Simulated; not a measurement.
# C3N2: from a guess to a relaxed structure

The task: take a trial cell of C3N2 to zero force and stress.

Program: an electronic-structure code. Level of theory: DFT PBE, scalar-relativistic, plane waves, PAW. These are calculated values, not measurements.

### Step 1. The structure to begin with

Symmetry: R32, No. 155, trigonal system. The conventional cell has a = 5.237 Å, b = 5.237 Å, c = 6.504 Å, α = 90.00°, β = 90.00°, γ = 120.00°. Around C (site symmetry 2) lie 4 N at 2.06 to 2.09 Å and 4 C at 2.28 to 2.31 Å. N (site symmetry 3) is surrounded by 6 C at 2.06 to 2.09 Å.

Coordinates:

```xyz
5
Lattice="2.6183 1.5117 2.1682 -2.6183 1.5117 2.1682 0.0000 -3.0233 2.1682" Properties=species:S:1:pos:R:3 pbc="T T T"
C     0.6679   -1.1569    3.2522
C     0.6679    1.1569    3.2522
C    -1.3358    0.0000    3.2522
N     0.0000    0.0000    1.6398
N     0.0000    0.0000    4.8647
```

A structure generator made this guess: species swapped into a database cell of Ni3S2 (R32, No. 155), with C on the Ni sites and N on the S sites. The dimensions are guesses.

### Step 2. A first look at the guess

File input.yaml:

```yaml
crystal:
  lattice:
    - [2.61827797, 1.51166349, 2.16816646]
    - [-2.61827797, 1.51166349, 2.16816646]
    - [0.0, -3.02332698, 2.16816646]
  atoms:
    - { symbol: C, position: [0.5, 0.2449, 0.7551] }
    - { symbol: C, position: [0.7551, 0.5, 0.2449] }
    - { symbol: C, position: [0.2449, 0.7551, 0.5] }
    - { symbol: "N", position: [0.25209999, 0.25209999, 0.25209999] }
    - { symbol: "N", position: [0.74790001, 0.74790001, 0.74790001] }
basis:
  ecutwfc: 420
kpoints:
  mp_grid: { grid: [6, 6, 6] }
hamiltonian:
  xc: pbe
scf:
  occupations: { method: gaussian, width: 0.1 }
  lower_state_search: "off"
output:
  forces: true
  stress: true
  eigenvalues: true
```

Run with:

```console
$ dft run input.yaml --threads 1 --pin off --max-ram 2560MiB --backend cpu --events-out ev --progress --plain --runs-dir out
```

What it wrote, cut to the lines that bear on the results:

```text
[...]
SCF converged after 6 iterations
Free energy (F): -1500.951749 eV
[...]
E sigma→0 (E₀):  -1500.942397 eV
Entropy (-TS):   -0.018704 eV (-3.741 meV/atom)
Fermi energy:    5.126759 eV
[...]
--- Forces (eV/Å), atoms counted from 1 ---
  atom   1  C      0.29356385    -0.50846751    -0.00000000
  atom   2  C      0.29356385     0.50846751     0.00000000
  atom   3  C     -0.58712771     0.00000000     0.00000000
  atom   4  N      0.00000000     0.00000000     0.91699643
  atom   5  N      0.00000000     0.00000000    -0.91699643
[...]
--- Stress (GPa, compression-positive) ---
      -26.405806       0.000000       0.000000
        0.000000     -26.405806       0.000000
        0.000000       0.000000     -20.014235
  P = ⅓ Tr σ = -24.2753 GPa (-242.753 kbar)
--- Band table (eV; the first three rows and the last of 32) ---
  k-point 0: bands = ["-12.0094", "-8.3086", "-3.2568", "-3.2568", "-2.1862", "0.5569", "0.7559", "0.7559", "2.6512", "2.6512", "2.8713", "5.4890", "5.4890", "7.9682", "8.4386", "8.4386"]
[...]
```

Wall time 2.4 s (1 thread of Arm Neoverse V1, shared host); peak memory 0.29 GiB.

The probe gives pressure -24.3 GPa, largest force 0.92 eV/Å, gap on this mesh none (metal). A cheap, loose relaxation comes first.

### Step 3. Spin check on a coarse mesh

File input.yaml:

```yaml
crystal:
  lattice:
    - [2.61827797, 1.51166349, 2.16816646]
    - [-2.61827797, 1.51166349, 2.16816646]
    - [0.0, -3.02332698, 2.16816646]
  atoms:
    - { symbol: C, position: [0.5, 0.2449, 0.7551], spin: 1.0 }
    - { symbol: C, position: [0.7551, 0.5, 0.2449], spin: 1.0 }
    - { symbol: C, position: [0.2449, 0.7551, 0.5], spin: 1.0 }
    - { symbol: "N", position: [0.25209999, 0.25209999, 0.25209999], spin: 1.0 }
    - { symbol: "N", position: [0.74790001, 0.74790001, 0.74790001], spin: 1.0 }
basis:
  ecutwfc: 420
kpoints:
  mp_grid: { grid: [6, 6, 6] }
hamiltonian:
  xc: pbe
scf:
  occupations: { method: gaussian, width: 0.1 }
  lower_state_search: "off"
output:
  forces: true
  stress: true
  eigenvalues: true
  populations: true
magnetization:
  spin_polarized: true
```

Run with:

```console
$ dft run input.yaml --threads 1 --pin off --max-ram 2560MiB --backend cpu --events-out ev --progress --plain --runs-dir out
```

What it wrote, cut to the lines that bear on the results:

```text
[...]
SCF converged after 19 iterations
Magnetization: 0.0000 μB (11.0000 up, 11.0000 down)
Absolute magnetization: 0.0000 μB (∫|ρ↑−ρ↓|, with the PAW one-centre terms)
Spin contamination: 0.0000 ħ² per cell (⟨S²⟩ above its minimum at these occupations)
[...]
  k-point 0 ↑: bands = ["-12.0094", "-8.3086", "-3.2568", "-3.2568", "-2.1862", "0.5569", "0.7559", "0.7559", "2.6512", "2.6512", "2.8714", "5.4890", "5.4890", "7.9682", "8.4386", "8.4386", "8.9264", "9.5863", "9.5863"]
[...]
--- Löwdin populations: 5 sites ---
  site symbol       q [e]    m [muB]
     0      C      3.9154     0.0000
     1      C      3.9154     0.0000
     2      C      3.9154     0.0000
     3      N      5.0918     0.0000
     4      N      5.0918     0.0000
  spilling = 0.003192 (of n_electrons = 22.000000)
```

It took 14 s on 1 thread of Arm Neoverse V1, shared host; peak memory 0.32 GiB.

By site:

| atom | Löwdin electrons |
| --- | --- |
| C1 | 3.92 |
| C2 | 3.92 |
| C3 | 3.92 |
| N4 | 5.09 |
| N5 | 5.09 |

The same cell is solved with trial moments on C and N. The largest site moment that stays is 0.00 μB and the cell's total 0.00 μB. The workflow keeps spin only above 0.25 μB on a site, so the next run goes without spin.

(Continued in part 2 of 4.)
